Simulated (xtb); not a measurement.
# Si3P2H10 (SMILES [SiH3]P([SiH3])[SiH2]P) at GFN1-xTB

What is the energy change on altering one bond length of Si3P2H10 at GFN1-xTB? 

Program for the calculation: xtb 6.7.1.

7 further runs of the same task are left out: 7 set aside as unsound or not needed.

**1. The molecule**

The species is Si3P2H10 (15 atoms), meant as a singlet with charge 0. SMILES: `[SiH3]P([SiH3])[SiH2]P`. The shape is that of a GFN2-xTB optimisation. This is one conformer, not always the lowest.

Bond lengths: Si1–P2 2.227 Å, P2–Si3 2.222 Å, P2–Si4 2.226 Å, Si4–P5 2.240 Å, Si1–H6 1.460 Å, Si1–H7 1.462 Å, Si1–H8 1.467 Å, Si3–H9 1.460 Å, Si3–H10 1.466 Å, Si3–H11 1.460 Å, Si4–H12 1.474 Å, Si4–H13 1.466 Å, P5–H14 1.382 Å, P5–H15 1.383 Å. Some angles: Si1–P2–Si3 102.9°, Si1–P2–Si4 103.0°, Si3–P2–Si4 100.5°, P2–Si4–P5 109.0°, P2–Si1–H6 106.5°, P2–Si1–H7 106.9°, P2–Si1–H8 112.3°, P2–Si3–H9 106.4°, P2–Si3–H10 112.6°, P2–Si3–H11 106.6°.

**2. Energy and gradient at GFN1-xTB**

Contents of mol.coord:

```
$coord
     -3.681413257906      0.020276761317      1.324452348966  si
      0.226899415784      1.548328202951      1.648011256025  p
      2.173336221410     -1.339192212739      3.995221178161  si
      1.887704117672      0.714259783325     -2.124959232619  si
     -0.208871428555      2.914751369145     -5.069965117020  p
     -4.828703782689      0.267396246635      3.820704970552  h
     -4.988404537481      1.554016278586     -0.564291118075  h
     -3.707623759255     -2.639229300175      0.540329390814  h
      1.117640721887     -1.121514660443      6.535334343100  h
      1.795882325277     -3.912980297218      3.044197608682  h
      4.860148825403     -0.716584146458      3.947089853767  h
      2.006926938875     -2.011197719917     -2.685433103922  h
      4.487324758275      1.670215537989     -2.073842140948  h
      1.066750397351      1.808354517699     -7.061415198934  h
     -2.207615853310      1.243099639301     -5.275435038550  h
$end
```

Started as:

```
$ xtb -u 0 --gfn 1 --json --grad -- mol.coord > mol.out 2> xtb.err
```

Log:

```text
* xtb version 6.7.1
[...]
          :  # basis functions                  70          :
[...]
          :  # electrons                        32          :
[...]
          :  Hamiltonian                  GFN1-xTB          :
[...]
          :  net charge                          0          :
          :  unpaired electrons                  0          :
[...]
   *** convergence criteria satisfied after 11 iterations ***
[...]
         ::                     SUMMARY                     ::
         :::::::::::::::::::::::::::::::::::::::::::::::::::::
         :: total energy             -16.276056259290 Eh    ::
         :: gradient norm              0.028055374278 Eh/a0 ::
         :: HOMO-LUMO gap              4.806435897206 eV    ::
         ::.................................................::
         :: SCC energy               -16.398268006192 Eh    ::
         :: -> electrostatic           0.007474491802 Eh    ::
         :: repulsion energy           0.130722259042 Eh    ::
         :: dispersion energy         -0.008510512140 Eh    ::
         :: halogen bond corr.         0.000000000000 Eh    ::
         :: add. restraining           0.000000000000 Eh    ::
         :: total charge               0.000000000000 e     ::
         :::::::::::::::::::::::::::::::::::::::::::::::::::::
[...]
        16        2.0000           -0.3994220             -10.8688 (HOMO)
        17                         -0.2227888              -6.0624 (LUMO)
[...]
     #   Z sym  total        # sym  WBO       # sym  WBO       # sym  WBO
 ---------------------------------------------------------------------------
     1  14 si   4.219 --     2 p    1.103     6 h    0.928     7 h    0.927
                             8 h    0.926     3 si   0.154     4 si   0.142
     2  15 p    3.436 --     1 si   1.103     3 si   1.100     4 si   1.047
     3  14 si   4.197 --     2 p    1.100     9 h    0.928    11 h    0.927
                            10 h    0.925     1 si   0.154     4 si   0.144
     4  14 si   4.508 --     5 p    1.192     2 p    1.047    13 h    0.919
                            12 h    0.910     3 si   0.144     1 si   0.142
     5  15 p    3.137 --     4 si   1.192    14 h    0.930    15 h    0.926
     6   1 h    0.989 --     1 si   0.928
     7   1 h    0.990 --     1 si   0.927
     8   1 h    0.988 --     1 si   0.926
     9   1 h    0.989 --     3 si   0.928
    10   1 h    0.988 --     3 si   0.925
[...]
          | TOTAL ENERGY              -16.276056259290 Eh   |
          | GRADIENT NORM               0.028055374278 Eh/α |
          | HOMO-LUMO GAP               4.806435897206 eV   |
           -------------------------------------------------
[...]
```

Standard error:

```text
normal termination of xtb
```

Wall time 0.041 s (1 thread of Intel Xeon 6975P-C (Granite Rapids), shared host).

**3. The distorted shape at the same level**

Contents of xtb.inp:

```
$chrg 0
$spin 0
$end
```

Contents of struc.xyz:

```xyz
15

Si    -1.101993     0.718389     0.787851
P      0.966197     1.526999     0.959071
Si     1.996207    -0.001011     2.201161
Si     1.845057     1.085629    -1.037499
P      0.735597     2.250079    -2.595929
H     -1.709113     0.849159     2.108811
H     -1.793623     1.530009    -0.211629
H     -1.115863    -0.688961     0.372911
H      1.437557     0.114179     3.545331
H      1.796467    -1.363001     1.697901
H      3.418007     0.328459     2.175691
H      1.908147    -0.356621    -1.334089
H      3.220717     1.591499    -1.010449
H      1.410627     1.664599    -3.649759
H     -1.168220     0.657820    -2.791640
```

Started as:

```
$ xtb struc.xyz --grad --input xtb.inp --gfn 1 | tee xtb.out
```

Log:

```text
* xtb version 6.7.1
[...]
          :  # basis functions                  70          :
[...]
          :  # electrons                        32          :
[...]
          :  Hamiltonian                  GFN1-xTB          :
[...]
          :  net charge                          0          :
          :  unpaired electrons                  0          :
[...]
   *** convergence criteria satisfied after 13 iterations ***
[...]
         ::                     SUMMARY                     ::
         :::::::::::::::::::::::::::::::::::::::::::::::::::::
         :: total energy             -16.164515323108 Eh    ::
         :: gradient norm              0.076254357458 Eh/a0 ::
         :: HOMO-LUMO gap              1.690691755521 eV    ::
         ::.................................................::
         :: SCC energy               -16.276451334262 Eh    ::
         :: -> electrostatic           0.008102169106 Eh    ::
         :: repulsion energy           0.120823621695 Eh    ::
         :: dispersion energy         -0.008887610541 Eh    ::
         :: halogen bond corr.         0.000000000000 Eh    ::
         :: add. restraining           0.000000000000 Eh    ::
         :: total charge              -0.000000000000 e     ::
         :::::::::::::::::::::::::::::::::::::::::::::::::::::
[...]
        16        2.0000           -0.4000192             -10.8851 (HOMO)
        17                         -0.3378874              -9.1944 (LUMO)
[...]
     #   Z sym  total        # sym  WBO       # sym  WBO       # sym  WBO
 ---------------------------------------------------------------------------
     1  14 Si   4.227 --     2 P    1.089     6 H    0.928     7 H    0.927
                             8 H    0.925     3 Si   0.151     4 Si   0.144
     2  15 P    3.433 --     3 Si   1.100     1 Si   1.089     4 Si   1.055
     3  14 Si   4.195 --     2 P    1.100     9 H    0.928    11 H    0.927
                            10 H    0.925     1 Si   0.151     4 Si   0.145
     4  14 Si   4.549 --     5 P    1.171     2 P    1.055    13 H    0.909
                            12 H    0.907     3 Si   0.145     1 Si   0.144
                            15 H    0.134
     5  15 P    3.048 --     4 Si   1.171    14 H    0.938    15 H    0.826
     6   1 H    0.989 --     1 Si   0.928
     7   1 H    0.996 --     1 Si   0.927
     8   1 H    0.988 --     1 Si   0.925
     9   1 H    0.988 --     3 Si   0.928
[...]
          | TOTAL ENERGY              -16.164515323108 Eh   |
          | GRADIENT NORM               0.076254357458 Eh/α |
          | HOMO-LUMO GAP               1.690691755521 eV   |
           -------------------------------------------------
[...]
```

Standard error:

```text
normal termination of xtb
```

It took 0.041 s on 1 thread of Intel Xeon 6975P-C (Granite Rapids), shared host.

**4. Summary of results**

Level: GFN1-xTB.

```
                                                          quantity          value
                                         first shape: total energy   -16.27606 Eh
                                        first shape: dipole moment         1.85 D
                                          first shape: HOMO energy      -10.87 eV
                                          first shape: LUMO energy       -6.06 eV
                                        first shape: HOMO–LUMO gap        4.81 eV
                                    first shape: dispersion energy  -22.34 kJ/mol
                             first shape: largest force on an atom     0.621 eV/Å
                                     distorted shape: total energy   -16.16452 Eh
                                    distorted shape: dipole moment         1.77 D
                                      distorted shape: HOMO energy      -10.89 eV
                                      distorted shape: LUMO energy       -9.19 eV
                                    distorted shape: HOMO–LUMO gap        1.69 eV
                                distorted shape: dispersion energy  -23.33 kJ/mol
                         distorted shape: largest force on an atom     2.715 eV/Å
energy change with the P5–H15 bond stretched from 1.383 to 2.490 Å       3.035 eV
```

What this shows: With the P5–H15 bond stretched from 1.383 to 2.490 Å the energy rises by 3.04 eV (293 kJ/mol). The first shape isn't relaxed at this level, so the change isn't measured from a minimum. The largest force (first shape) is 0.62 eV/Å: the shape isn't a stationary point for this species at this level. Mulliken charges (first shape) run from -0.10 on P2 to +0.23 on Si3.
